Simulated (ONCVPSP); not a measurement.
# An ONCV potential for Mn, from input to tests

Task: generate the file, and judge it by its errors in other configurations, its logarithmic derivatives, its ghosts and its cutoff.

The numbers are computed with ONCVPSP 4.0.1 (PBEsol, scalar-relativistic, spin-unpolarised reference atom).

## Step 1: The atom and the settings

Typed settings, in words:

```json
{"element": "manganese (Mn, Z = 25)", "type": "optimised norm-conserving Vanderbilt (ONCV)", "frozen core": "[Ne] 3s2", "valence charge": "13", "reference configuration": "3p6 3d5 4s2", "partial waves": "4s: rc 2.55 bohr, ncon 3, nbas 7, qcut 2.6 1/bohr, 2 projectors, debl 0.6 Ha; 3p: rc 0.95 bohr, ncon 3, nbas 7, qcut 9.1 1/bohr, 2 projectors, debl 1.8 Ha; 3d: rc 1.85 bohr, ncon 5, nbas 10, qcut 6.9 1/bohr, 2 projectors, debl 3.1 Ha; f scattering state at 0.09 Ha: rc 2.80 bohr, ncon 4, nbas 7, qcut 3.9 1/bohr, 2 projectors, debl 0.7 Ha", "local potential": "polynomial inside 0.65 bohr (lpopt 2, dvloc0 -1 Ha)", "core correction": "Teter function, fcfact 3.25, rcfact 1.4"}
```

## Step 2: Generating the potential

The input, Mn.dat:

```
# ATOM AND REFERENCE CONFIGURATION
# atsym  z   nc   nv     iexc    psfile
  Mn 25.00    4    3  -116133      upf
#
#   n    l    f
    1    0    2.00
    2    0    2.00
    2    1    6.00
    3    0    2.00
    3    1    6.00
    3    2    5.00
    4    0    2.00
#
# PSEUDOPOTENTIAL AND OPTIMIZATION
# lmax
    3
#
#   l,   rc,      ep,       ncon, nbas, qcut
    0    2.55    0.00    3    7    2.60
    1    0.95    0.00    3    7    9.10
    2    1.85    0.00    5   10    6.90
    3    2.80    0.09    4    7    3.90
#
# LOCAL POTENTIAL
# lloc, lpopt,  rc(5),   dvloc0
    4    2    0.65   -1.00
#
# VANDERBILT-KLEINMAN-BYLANDER PROJECTORs
# l, nproj, debl
    0    2    0.60
    1    2    1.80
    2    2    3.10
    3    2    0.70
#
# MODEL CORE CHARGE
# icmod, fcfact, rcfact
    3    3.25    1.40
#
# LOG DERIVATIVE ANALYSIS
# epsh1, epsh2, depsh
   -4.00    5.00    0.02
#
# OUTPUT GRID
# rlmax, drl
    6.00    0.01
#
# TEST CONFIGURATIONS
# ncnf
    4
# nvcnf
#   n    l    f
    3
    3    1    6.00
    3    2    5.00
    4    0    1.00
#
    3
    3    1    6.00
    3    2    5.00
    4    0    0.00
#
    3
    3    1    6.00
    3    2    4.00
    4    0    0.00
#
    3
    3    1    6.00
    3    2    5.50
    4    0    1.50
#
```

On the command line:

```console
$ oncvpsp.x < Mn.dat > Mn.out
```

Output in Mn.out (without the consistency checks and plot data):

```text
ONCVPSP  (Optimized Norm-Conservinng Vanderbilt PSeudopotential)
scalar-relativistic version 4.0.1

#   n    l    f        energy (Ha)
    1    0    2.00    -2.3602738E+02
    2    0    2.00    -2.7308692E+01
    2    1    6.00    -2.3143214E+01
    3    0    2.00    -3.1473679E+00
    3    1    6.00    -2.0021958E+00
    3    2    5.00    -2.4968332E-01
    4    0    2.00    -1.8833920E-01

Reference configufation results
  iterations    29
  all-electron total energy (Ha)   -1.15716478D+03

Begin loop to  construct optimized pseudo wave functions
and semi-local pseudopoentials for all angular momenta

   Wellstate for l =  0  n =  5
     eigenvalue =   0.4117
     asymptotic potential =   0.9117
     half-point radius =  5.5493

Calculating optimized projector #   1

 for l=   0

    Fraction of norm inside rc  0.373334
    Optimizing pswf for qcut=   2.60 a_B^-1,  ecut=   3.38 Ha
    Residual kinetic energy error=  6.00D-04 Ha

    Energy error per electron        Cutoff
         Ha          eV             Ha
         0.01000     0.27211        1.68
         0.00100     0.02721        3.07
         0.00010     0.00272       15.16
         0.00001     0.00027       28.62

Calculating optimized projector #   2

 for l=   0

    Fraction of norm inside rc  0.232475
    Optimizing pswf for qcut=   2.60 a_B^-1,  ecut=   3.38 Ha
    Residual kinetic energy error=  1.51D-03 Ha

    Energy error per electron        Cutoff
         Ha          eV             Ha
         0.01000     0.27211        2.45
         0.00100     0.02721        3.83
         0.00010     0.00272       10.42
         0.00001     0.00027       28.18

WARNING wellstate: negative energy specified for n= 4 l=  1
WARNING scattering state with energy  0.25000000
WARNING will be used for the first projector

   Wellstate for l =  1  n =  4
     eigenvalue =   0.2500
     asymptotic potential =   0.7500
     half-point radius =  3.4007

Calculating optimized projector #   1

 for l=   1

    Fraction of norm inside rc  0.609918
    Optimizing pswf for qcut=   9.08 a_B^-1,  ecut=  41.22 Ha
    Residual kinetic energy error=  1.03D-04 Ha

    Energy error per electron        Cutoff
         Ha          eV             Ha
         0.01000     0.27211       22.33
         0.00100     0.02721       28.07
         0.00010     0.00272       42.43
         0.00001     0.00027      192.15

Calculating optimized projector #   2

 for l=   1

    Fraction of norm inside rc  0.051224
    Optimizing pswf for qcut=   9.08 a_B^-1,  ecut=  41.22 Ha
    Residual kinetic energy error=  1.89D-05 Ha

    Energy error per electron        Cutoff
         Ha          eV             Ha
         0.01000     0.27211       17.61
         0.00100     0.02721       24.30
         0.00010     0.00272       29.79
         0.00001     0.00027       52.09

   Wellstate for l =  2  n =  5
     eigenvalue =   2.8503
     asymptotic potential =   3.3503
     half-point radius =  3.0110

Calculating optimized projector #   1

 for l=   2

    Fraction of norm inside rc  0.842347
    Optimizing pswf for qcut=   6.91 a_B^-1,  ecut=  23.87 Ha
    Residual kinetic energy error=  2.01D-03 Ha

    Energy error per electron        Cutoff
         Ha          eV             Ha
         0.01000     0.27211       20.80
         0.00100     0.02721       33.44
         0.00010     0.00272      103.91
         0.00001     0.00027      116.33

Calculating optimized projector #   2

 for l=   2

    Fraction of norm inside rc  0.268097
    Optimizing pswf for qcut=   6.91 a_B^-1,  ecut=  23.87 Ha
    Residual kinetic energy error=  2.22D-02 Ha

    Energy error per electron        Cutoff
         Ha          eV             Ha
         0.01000     0.27211       27.52
         0.00100     0.02721      117.78
         0.00010     0.00272      137.35
         0.00001     0.00027      148.81

   Wellstate for l =  3  n =  4
     eigenvalue =   0.0900
     asymptotic potential =   0.5900
     half-point radius = 27.1380

   Wellstate for l =  3  n =  5
     eigenvalue =   0.7900
     asymptotic potential =   1.2900
     half-point radius =  7.2723

Calculating optimized projector #   1

 for l=   3

    Fraction of norm inside rc  0.000239
    Optimizing pswf for qcut=   3.90 a_B^-1,  ecut=   7.61 Ha
    Residual kinetic energy error=  2.81D-08 Ha

    Energy error per electron        Cutoff
         Ha          eV             Ha
         0.01000     0.27211        0.17
         0.00100     0.02721        0.34
         0.00010     0.00272        0.72
         0.00001     0.00027        1.75

Calculating optimized projector #   2

 for l=   3

    Fraction of norm inside rc  0.144570
    Optimizing pswf for qcut=   3.90 a_B^-1,  ecut=   7.61 Ha
    Residual kinetic energy error=  1.39D-04 Ha

    Energy error per electron        Cutoff
         Ha          eV             Ha
         0.01000     0.27211        2.75
         0.00100     0.02721        5.47
         0.00010     0.00272        7.91
         0.00001     0.00027       14.25

Construct Vanderbilt / Kleinmman-Bylander projectors

B matrix Hermiticity error, ll=   0
   1   2    1.9902E-05

  Orthonormal projector coefficients  7.2869E+00  4.8962E-01

B matrix Hermiticity error, ll=   1
   1   2    2.4605E-04

  Orthonormal projector coefficients  8.2639E+00  1.7634E+00

B matrix Hermiticity error, ll=   2
   1   2   -2.1835E-04

  Orthonormal projector coefficients -7.0829E+00 -3.8010E+00

B matrix Hermiticity error, ll=   3
   1   2    1.7613E-07

  Orthonormal projector coefficients -6.5338E+00 -1.4027E+00

Model core correction analysis
  based on d2Exc/dn_idn_j

d2excae - all-electron derivatives

   -3.716145D-02   -2.734436D-02   -2.506734D-03
   -2.734464D-02   -2.505313D-02   -7.852560D-03
   -2.506576D-03   -7.850430D-03   -3.123037D-02

d2excps - pseudofunction derivatives with no core correction

   -4.687164D-02   -3.027685D-02   -2.506682D-03
   -3.027721D-02   -2.976307D-02   -8.250658D-03
   -2.506575D-03   -8.248579D-03   -3.083090D-02

rms 2nd derivative error    3.860735E-03

rmatch, rhocmatch    0.4887   21.5976

Teter function model core charge with specified parameters

d2excps - pseudofunction derivatives with core correction

   -4.201801D-02   -2.927963D-02   -2.455561D-03
   -2.927977D-02   -2.964739D-02   -8.245494D-03
   -2.455444D-03   -8.243416D-03   -3.083047D-02

rms 2nd derivative error    2.418848E-03

Pseudoatom total energy  -71.210445

Diagnostic tests using Vanderbilt-Kleinman-Bylander pseudopotentials
  1 or more projectors used as specified by nproj input data

   l    rcore       rmatch      e in        delta e   norm test  slope test

   0   2.5624777   2.6402801  -0.1883392   0.0000244   1.0000479   1.0012739
   0   2.5624777   2.6402801   0.4116608   0.0000412   1.0001066   1.0001066

   1   0.9549778   0.9839730  -2.0021958   0.0000307   1.0001559   1.0002609
   1   0.9549778   0.9839730   0.2500000   0.0000755   1.0003728   1.0003728

   2   1.8551077   1.9114328  -0.2496833  -0.0000009   1.0000725   1.0000794
   2   1.8551077   1.9114328   2.8503167   0.0000320   1.0001098   1.0001098

   3   2.8030433   2.8881497   0.0900000   0.0000015   1.0001810   1.0001810
   3   2.8030433   2.8881497   0.7900000   0.0000071   0.9999991   0.9999991

 Testing for bound ghosts
   n   l    E NL Schr. Eq   E Basis Diag.   E Cutoff

       0                       -5.996706     28.43  WARNING - GHOST(-)
   1   0       -0.188315       -0.185793     28.43

   2   1       -2.002165       -1.998832    243.28

   3   2       -0.249684       -0.248900    161.17

 Testing for highly-localized positive-energy ghosts
       l    <radius>/rc     E Basis Diag.   E Cutoff

       3        0.365532        0.119727     37.05  WARNING - GHOST(+)

Test configuration 0

   n   l     f        eae           eps        diff
   1   0  2.0000 -236.02738122
   2   0  2.0000  -27.30869210
   2   1  6.0000  -23.14321383
   3   0  2.0000   -3.14736793
   3   1  6.0000   -2.00219575   -2.00216505    3.07D-05
   3   2  5.0000   -0.24968332   -0.24968426   -9.39D-07
   4   0  2.0000   -0.18833920   -0.18831481    2.44D-05

    Total energies and differences
      AE_ref= -1.15716478D+03  AE_tst= -1.15716478D+03  dif=  0.00D+00
      PS_ref= -7.12104446D+01  PS_tst= -7.12104446D+01  dif= -2.84D-14
      PSP excitation error=  2.84D-14

Test configuration 1

   n   l     f        eae           eps        diff
   1   0  2.0000 -236.33228963
   2   0  2.0000  -27.60675663
   2   1  6.0000  -23.44185977
   3   0  2.0000   -3.44982443
   3   1  6.0000   -2.30512070   -2.30396981    1.15D-03
   3   2  5.0000   -0.54883277   -0.54960685   -7.74D-04
   4   0  1.0000   -0.43651714   -0.43677270   -2.56D-04

    Total energies and differences
      AE_ref= -1.15716478D+03  AE_tst= -1.15685488D+03  dif=  3.10D-01
      PS_ref= -7.12104446D+01  PS_tst= -7.09004338D+01  dif=  3.10D-01
      PSP excitation error= -1.09D-04

Test configuration 2

   n   l     f        eae           eps        diff
   1   0  2.0000 -236.68849547
   2   0  2.0000  -27.95261735
   2   1  6.0000  -23.78859054
   3   0  2.0000   -3.80054274
   3   1  6.0000   -2.65597507   -2.65385212    2.12D-03
   3   2  5.0000   -0.89231028   -0.89482658   -2.52D-03

    Total energies and differences
      AE_ref= -1.15716478D+03  AE_tst= -1.15628482D+03  dif=  8.80D-01
      PS_ref= -7.12104446D+01  PS_tst= -7.03297404D+01  dif=  8.81D-01
      PSP excitation error= -7.44D-04

Test configuration 3

   n   l     f        eae           eps        diff
   1   0  2.0000 -237.38077616
   2   0  2.0000  -28.66941917
   2   1  6.0000  -24.50321923
   3   0  2.0000   -4.46683287
   3   1  6.0000   -3.31251177   -3.30472698    7.78D-03
   3   2  4.0000   -1.51270486   -1.50080489    1.19D-02

    Total energies and differences
      AE_ref= -1.15716478D+03  AE_tst= -1.15509120D+03  dif=  2.07D+00
      PS_ref= -7.12104446D+01  PS_tst= -6.91392700D+01  dif=  2.07D+00
      PSP excitation error=  2.41D-03

Test configuration 4

   n   l     f        eae           eps        diff
   1   0  2.0000 -235.94214621
   2   0  2.0000  -27.21150675
   2   1  6.0000  -23.04715791
   3   0  2.0000   -3.06161378
   3   1  6.0000   -1.91933728   -1.91817693    1.16D-03
   3   2  5.5000   -0.18061388   -0.18233312   -1.72D-03
   4   0  1.5000   -0.16897785   -0.16863171    3.46D-04

    Total energies and differences
      AE_ref= -1.15716478D+03  AE_tst= -1.15718261D+03  dif= -1.78D-02
      PS_ref= -7.12104446D+01  PS_tst= -7.12288527D+01  dif= -1.84D-02
      PSP excitation error=  5.78D-04
```

Wall time 5.1 s (1 thread, shared host).

The projector energies used in the p channel were -2.002, 0.250 Ha; the program set a typed value aside.

All-electron and pseudo partial waves u(r) = r·R(r), from the program's wave files:

```
r (bohr)    4s AE   4s PS
   0.140   0.1315  0.0205
   0.280   0.0846  0.0421
   0.420  -0.1303  0.0659
   0.560  -0.2559  0.0933
   0.700  -0.2606  0.1256
   0.840  -0.1838  0.1634
   0.980  -0.0674  0.2065
   1.120   0.0599  0.2537
   1.260   0.1816  0.3033
   1.400   0.2896  0.3535
   1.540   0.3808  0.4032
   1.680   0.4549  0.4513
   1.820   0.5129  0.4970
   1.960   0.5565  0.5388
   2.100   0.5874  0.5744
   2.240   0.6074  0.6010
   2.380   0.6182  0.6167
   2.520   0.6212  0.6212
   2.660   0.6178  0.6177
   2.800   0.6090  0.6090
   2.940   0.5959  0.5959
   3.080   0.5794  0.5794
   3.220   0.5603  0.5603
   3.360   0.5392  0.5392
   3.500   0.5167  0.5167
   3.640   0.4933  0.4933
```

Densities times 4π (e/bohr³); a dash where the program caps the true core:

```
r (bohr)  pseudo valence  true core  model core
   0.140            3.46          –       61.45
   0.420           18.94      47.59       20.31
   0.700           21.33      6.609       1.604
   0.980           11.81       2.15    0.002641
   1.260           4.321     0.5399   0.0004102
   1.540           1.463     0.1214   5.688e-05
   1.820          0.6622    0.02622   6.503e-06
   2.100          0.3726    0.00561           0
   2.380          0.2399   0.001202           0
   2.660          0.1613  0.0002584           0
   2.940          0.1104  5.584e-05           0
   3.220         0.07603  1.218e-05           0
   3.500         0.05224  2.664e-06           0
```

## Step 3: Transferability, from the output's test configurations

Excitation and ionisation energies from 3p6 3d5 4s2, with the error of the potential.

| valence configuration | charge | ΔE all-electron (eV) | error AE − PS (meV) |
| --- | --- | --- | --- |
| 3p6 3d5 4s1 | +1 | 8.433 | -3.0 |
| 3p6 3d5 4s0 | +2 | 23.945 | -20 |
| 3p6 3d4 4s0 | +3 | 56.425 | +66 |
| 3p6 3d5.5 4s1.5 | 0 | -0.485 | +16 |

## Step 4: Scattering by logarithmic derivatives

Taken from the files of the generation run. The phase is arctan(r·R′/R) of the radial function R, unwrapped, with energies in Ha. A pole is an energy at which the radial function vanishes at the test radius. The pseudo phase is shifted by a multiple of π to meet the all-electron one at the reference energy. Levels narrower than the energy grid can be missing from the poles. The last column is the largest difference on the grid between −0.5 and +0.5 Ha.

| channel | radius (bohr) | reference (Ha) | poles AE | poles PS | window around the reference with phases within 0.05 rad (Ha) | largest difference near zero (rad) |
| --- | --- | --- | --- | --- | --- | --- |
| s | 2.59 | -0.19 | -3.15, 0.83 | 0.83, 3.39 | -3.1 to 1.9 | 0.000 |
| p | 0.97 | -2.00 | 2.41 | 2.41 | the whole range | 0.000 |
| d | 1.88 | -0.25 | 0.06, 4.66 | 0.06, 4.63 | the whole range | 0.002 |
| f | 2.84 | 0.09 | 1.97, 4.75 | 2.02 | below 2.5 | 0.000 |

Phases (rad) along the scan:

```
E (Ha)    d AE    d PS    s AE     s PS
 -3.98   1.340   1.340   1.400   -1.740
 -3.50   1.321   1.321   1.383   -1.755
 -3.02   1.297   1.296  -1.764   -1.775
 -2.54   1.263   1.262  -1.800   -1.802
 -2.06   1.215   1.214  -1.841   -1.843
 -1.58   1.134   1.133  -1.911   -1.912
 -1.10   0.959   0.956  -2.060   -2.061
 -0.62   0.219   0.215  -2.589   -2.589
 -0.14  -1.363  -1.364  -4.082   -4.082
  0.34  -1.754  -1.755  -4.549   -4.549
  0.82  -2.026  -2.030  -4.709   -4.709
  1.30  -2.535  -2.544  -4.822   -4.824
  1.78  -3.571  -3.578  -4.977   -4.998
  2.26  -4.188  -4.189  -5.485   -5.934
  2.74  -4.422  -4.422  -7.184   -7.558
  3.22  -4.540  -4.540  -7.601   -7.800
  3.70  -4.613  -4.614  -7.722   -7.976
  4.18  -4.667  -4.669  -7.784   -9.000
  4.66  -4.712  -4.715  -7.826  -10.699
```

## Step 5: Plane-wave cutoff and ghosts

Read off the output, the cutoffs (Ha) at which the residual kinetic energy of the hardest occupied pseudo-wave falls to 1 and 0.1 mHa per electron: 33 Ha and 104 Ha.

The program's own ghost test: GHOST(-) flagged for s at -163.2 eV; GHOST(+) flagged for f at 3.3 eV.

Cutoff (Ha) at which the first wave of each channel reaches a given error (Ha per electron):

```
  error     s      p      d    f
1.0e-02   1.7   22.3   20.8  0.2
3.2e-03   2.4   25.2   23.1  0.2
1.0e-03   3.1   28.1   33.4  0.3
3.2e-04   4.8   30.8   84.8  0.5
1.0e-04  15.2   42.4  103.9  0.7
3.2e-05  20.3  158.4  111.1  1.2
1.0e-05  28.6  192.1  116.3  1.7
```

## Step 6: Summary of results

| quantity | value |
| --- | --- |
| cutoffs for 1 and 0.1 mHa per electron, occupied waves | 33 Ha and 104 Ha |
| bound ghosts | s at -163.18 eV |
| GHOST(+) flags | f at 3 eV |
| largest test error (AE − PS) | +66 meV, for 3p6 3d4 4s0 |
| largest phase difference near zero energy, channels read | 0.002 rad |
| rms error of d²Exc/dn², without and with the model core | 3.86 and 2.42 mHa |
| projector energies reset by the program | p: -2.002, 0.250 Ha |

**Reading.** It has a bound ghost (s), a state that the atom doesn't have, and that rules the file out. By total energies transferability is fair: the largest error is 66 meV on 56.4 eV, for 3p6 3d4 4s0. That test lies far up in energy; among those under 40 eV, nearer to bonding, the largest error is 20 meV. The potential is of middling hardness: the looser tolerance needs 33 Ha. The tighter tolerance needs 104 Ha, and converged work needs a cutoff nearer that. At the looser tolerance the 3d wave is the slowest; 3p needs 28 Ha. Near zero energy the phases of the channels with partial waves agree within 0.002 rad. The program also flags highly localised states, GHOST(+) (f).
